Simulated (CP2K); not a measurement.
**AgH (SMILES [AgH]): HF/3-21G**

What is the energy change on altering one bond length of AgH at HF/3-21G? 

Program for the calculation: CP2K 2026.2.

5 further runs of the same task are left out: 5 that didn't finish.

### Step 1. The structure to begin with

AgH: 2 atoms, total charge 0, spin state singlet. As SMILES, `[AgH]`. The bond length is the measured one.

Bond lengths: Ag1–H2 1.618 Å.

### Step 2. The energy at HF/3-21G

The input, molecule.xyz:

```xyz
2

Ag     0.000000     0.000000     0.000000
H      0.000000     0.000000     1.618100
```

The input, mol.inp:

```
&GLOBAL
    PROJECT_NAME mol
    RUN_TYPE ENERGY
    PRINT_LEVEL MEDIUM
&END GLOBAL
&FORCE_EVAL
    METHOD QUICKSTEP
    &DFT
        BASIS_SET_FILE_NAME ./3_21g.basis
        POTENTIAL_FILE_NAME POTENTIAL
        ! Quickstep
        &QS
            METHOD GAPW
            EPS_DEFAULT 1.0E-10
        &END QS
        &MGRID
            CUTOFF 280
            REL_CUTOFF 50
            NGRIDS 4
        &END MGRID
        &POISSON
            PERIODIC NONE
            POISSON_SOLVER MULTIPOLE
        &END POISSON
        &SCF
            SCF_GUESS ATOMIC
            EPS_SCF 1.0E-06
            MAX_SCF 40
            &OT
                MINIMIZER DIIS
                PRECONDITIONER FULL_ALL
            &END OT
            &OUTER_SCF
                EPS_SCF 1.0E-06
                MAX_SCF 10
            &END OUTER_SCF
        &END SCF
        ! functional
        &XC
            &XC_FUNCTIONAL NONE
            &END XC_FUNCTIONAL
            ! exact exchange
            &HF
                FRACTION 1
                &SCREENING
                    EPS_SCHWARZ 1.0E-10
                &END SCREENING
                &MEMORY
                    MAX_MEMORY 1050
                &END MEMORY
            &END HF
        &END XC
        ! extra output
        &PRINT
            &MOMENTS
                PERIODIC F
                REFERENCE COM
                MAX_MOMENT 1
            &END MOMENTS
            &MO_CUBES
                NLUMO 5
                NHOMO -1
                WRITE_CUBE F
            &END MO_CUBES
            &LOWDIN ON
            &END LOWDIN
            &HIRSHFELD OFF
            &END HIRSHFELD
        &END PRINT
    &END DFT
    ! atoms, cell and kinds
    &SUBSYS
        &CELL
            ABC 7 7 8.6
            PERIODIC NONE
        &END CELL
        &TOPOLOGY
            COORD_FILE_NAME molecule.xyz
            COORD_FILE_FORMAT XYZ
            &CENTER_COORDINATES
            &END CENTER_COORDINATES
        &END TOPOLOGY
        &KIND Ag
            BASIS_SET 3-21G
            POTENTIAL ALL
            LEBEDEV_GRID 194
            RADIAL_GRID 100
            &POTENTIAL
                9 18 20
                0.50000000 0
            &END POTENTIAL
        &END KIND
        &KIND H
            BASIS_SET 3-21G
            POTENTIAL ALL
            LEBEDEV_GRID 194
            RADIAL_GRID 100
        &END KIND
    &END SUBSYS
&END FORCE_EVAL
```

Run with:

```bash
OMP_NUM_THREADS=1 cp2k.psmp -i mol.inp > mol.out 2>&1
```

Output, shortened:

```text
CP2K| version string:                                       CP2K version 2026.2
[...]
 GLOBAL| Method name                                                        CP2K
[...]
 GLOBAL| Run type                                                         ENERGY
[...]
 DFT| Spin restricted Kohn-Sham (RKS) calculation                            RKS
 DFT| Multiplicity                                                             1
[...]
 DFT| Charge                                                                   0
[...]
 QS| Method:                                                                GAPW
[...]
 QS| Density cutoff [a.u.]:                                                140.0
[...]
 QS| Relative density cutoff [a.u.]:                                        25.0
[...]
                             - Atoms:                                          2
[...]
                             - Spherical basis functions:                     38
[...]
 Number of electrons:                                                         48
[...]
     1 OT DIIS     0.15E+00    1.3     1.70283067     -5042.1745089845 -5.04E+03
[...]
    15 OT DIIS     0.15E+00    0.1     0.00000088     -5174.0164203035  1.50E-08
  *** SCF run converged in    15 steps ***
[...]
  Overlap energy of the core charge distribution:               0.00000020931248
  Self energy of the core charge distribution:              -1247.70526401586312
  Core Hamiltonian energy:                                  -4418.80916338408133
  Hartree energy:                                             302.30578392579497
  Exchange-correlation energy:                                  0.00000000000000
  Hartree-Fock Exchange energy:                              -143.97268657260349
[...]
                     Mulliken Population Analysis
 #  Atom  Element  Kind  Atomic population                           Net charge
       1     Ag       1         46.866225                              0.133775
       2     H        2          1.133775                             -0.133775
 # Total charge                             48.000000                 -0.000000
[...]
  Dipole moment [Debye]
    X= -0.1122723E-04 Y=  0.3694894E-05 Z= -0.5047070E+01  Total=      5.0470697
[...]
 HOMO - LUMO gap [eV] :    8.535754
 ENERGY| Total FORCE_EVAL ( QS ) energy [hartree]          -5174.016420303510131
[...]
```

It took 9.6 s on 1 thread of Arm Neoverse V1, shared host; peak memory 0.32 GiB.

### Step 3. The distorted shape

The input, mol.inp:

```
&GLOBAL
 PROJECT_NAME mol
 RUN_TYPE ENERGY
 PRINT_LEVEL MEDIUM
&END GLOBAL
&FORCE_EVAL
 METHOD QUICKSTEP
 &DFT
  BASIS_SET_FILE_NAME ./3_21g.basis
  POTENTIAL_FILE_NAME POTENTIAL
  &QS
   METHOD GAPW
   EPS_DEFAULT 1.0E-10
  &END QS
  &MGRID
   CUTOFF 280
   REL_CUTOFF 50
   NGRIDS 4
  &END MGRID
  &POISSON
   PERIODIC NONE
   POISSON_SOLVER MULTIPOLE
  &END POISSON
  &SCF
   SCF_GUESS ATOMIC
   EPS_SCF 1.0E-07
   MAX_SCF 100
   ADDED_MOS 10
   &DIAGONALIZATION
    ALGORITHM STANDARD
   &END DIAGONALIZATION
   &MIXING
    METHOD DIRECT_P_MIXING
    ALPHA 0.4
   &END MIXING
  &END SCF
  &XC
   &XC_FUNCTIONAL NONE
   &END XC_FUNCTIONAL
   &HF
    FRACTION 1
    &SCREENING
     EPS_SCHWARZ 1.0E-10
    &END SCREENING
    &MEMORY
     MAX_MEMORY 1050
    &END MEMORY
   &END HF
  &END XC
  &PRINT
   &MOMENTS
    PERIODIC F
    REFERENCE COM
    MAX_MOMENT 1
   &END MOMENTS
   &MO ON
    ENERGIES T
    OCCUPATION_NUMBERS T
    NDIGITS 6
    &EACH
     QS_SCF 0
    &END EACH
    ADD_LAST NUMERIC
   &END MO
   &LOWDIN ON
   &END LOWDIN
   &HIRSHFELD OFF
   &END HIRSHFELD
  &END PRINT
 &END DFT
 &SUBSYS
  &CELL
   ABC 7 7 8.9
   PERIODIC NONE
  &END CELL
  &COORD
   Ag     0.000000     0.000000    -0.242700
   H      0.000000     0.000000     1.618100
  &END COORD
  &TOPOLOGY
   &CENTER_COORDINATES
   &END CENTER_COORDINATES
  &END TOPOLOGY
  &KIND Ag
   BASIS_SET 3-21G
   POTENTIAL ALL
   LEBEDEV_GRID 194
   RADIAL_GRID 100
   &POTENTIAL
    9 18 20
    0.50000000 0
   &END POTENTIAL
  &END KIND
  &KIND H
   BASIS_SET 3-21G
   POTENTIAL ALL
   LEBEDEV_GRID 194
   RADIAL_GRID 100
  &END KIND
 &END SUBSYS
&END FORCE_EVAL
```

Run with:

```bash
OMP_NUM_THREADS=1 cp2k.psmp mol.inp > mol.out
```

Output, shortened:

```text
CP2K| version string:                                       CP2K version 2026.2
[...]
 GLOBAL| Method name                                                        CP2K
[...]
 GLOBAL| Run type                                                         ENERGY
[...]
 DFT| Spin restricted Kohn-Sham (RKS) calculation                            RKS
 DFT| Multiplicity                                                             1
[...]
 DFT| Charge                                                                   0
[...]
 QS| Method:                                                                GAPW
[...]
 QS| Density cutoff [a.u.]:                                                140.0
[...]
 QS| Relative density cutoff [a.u.]:                                        25.0
[...]
                             - Atoms:                                          2
[...]
                             - Spherical basis functions:                     38
[...]
 Number of electrons:                                                         48
[...]
     1 P_Mix/Diag. 0.40E+00    1.3     0.29365433     -5173.8674113069 -5.17E+03
[...]
    15 DIIS/Diag.  0.36E-07    0.1     0.00000005     -5174.0200859466  0.00E+00
  *** SCF run converged in    15 steps ***
[...]
  Overlap energy of the core charge distribution:               0.00000000088028
  Self energy of the core charge distribution:              -1247.70526401586312
  Core Hamiltonian energy:                                  -4418.83459678400868
  Hartree energy:                                             302.17100400247767
  Exchange-correlation energy:                                  0.00000000000000
  Hartree-Fock Exchange energy:                              -143.96773468245135
[...]
                     Mulliken Population Analysis
 #  Atom  Element  Kind  Atomic population                           Net charge
       1     Ag       1         46.830769                              0.169231
       2     H        2          1.169231                             -0.169231
 # Total charge                             48.000000                 -0.000000
[...]
  Dipole moment [Debye]
    X=  0.1931794E-08 Y=  0.1931507E-08 Z= -0.5626288E+01  Total=      5.6262881
 ENERGY| Total FORCE_EVAL ( QS ) energy [hartree]          -5174.020085946634936
[...]
```

Wall time 3.6 s (1 thread of Arm Neoverse V1, shared host); peak memory 0.32 GiB.

### Step 4. Summary of results

At HF/3-21G:

```
                                                          quantity           value
                                         first shape: total energy  -5174.01642 Eh
                                        first shape: dipole moment          5.05 D
                                          first shape: HOMO energy        -8.06 eV
                                          first shape: LUMO energy         0.48 eV
                                        first shape: HOMO–LUMO gap         8.54 eV
                                     distorted shape: total energy  -5174.02009 Eh
                                    distorted shape: dipole moment          5.63 D
                                      distorted shape: HOMO energy        -7.89 eV
                                      distorted shape: LUMO energy         0.29 eV
                                    distorted shape: HOMO–LUMO gap         8.19 eV
energy change with the Ag1–H2 bond stretched from 1.618 to 1.861 Å       -0.100 eV
```

With the Ag1–H2 bond stretched from 1.618 to 1.861 Å the energy falls by 0.10 eV (9.6 kJ/mol). The first shape isn't relaxed at this level, so the change isn't measured from a minimum. Relativity is left out (first shape) although the molecule holds a heavy atom. Relativity is left out (distorted shape) although the molecule holds a heavy atom.
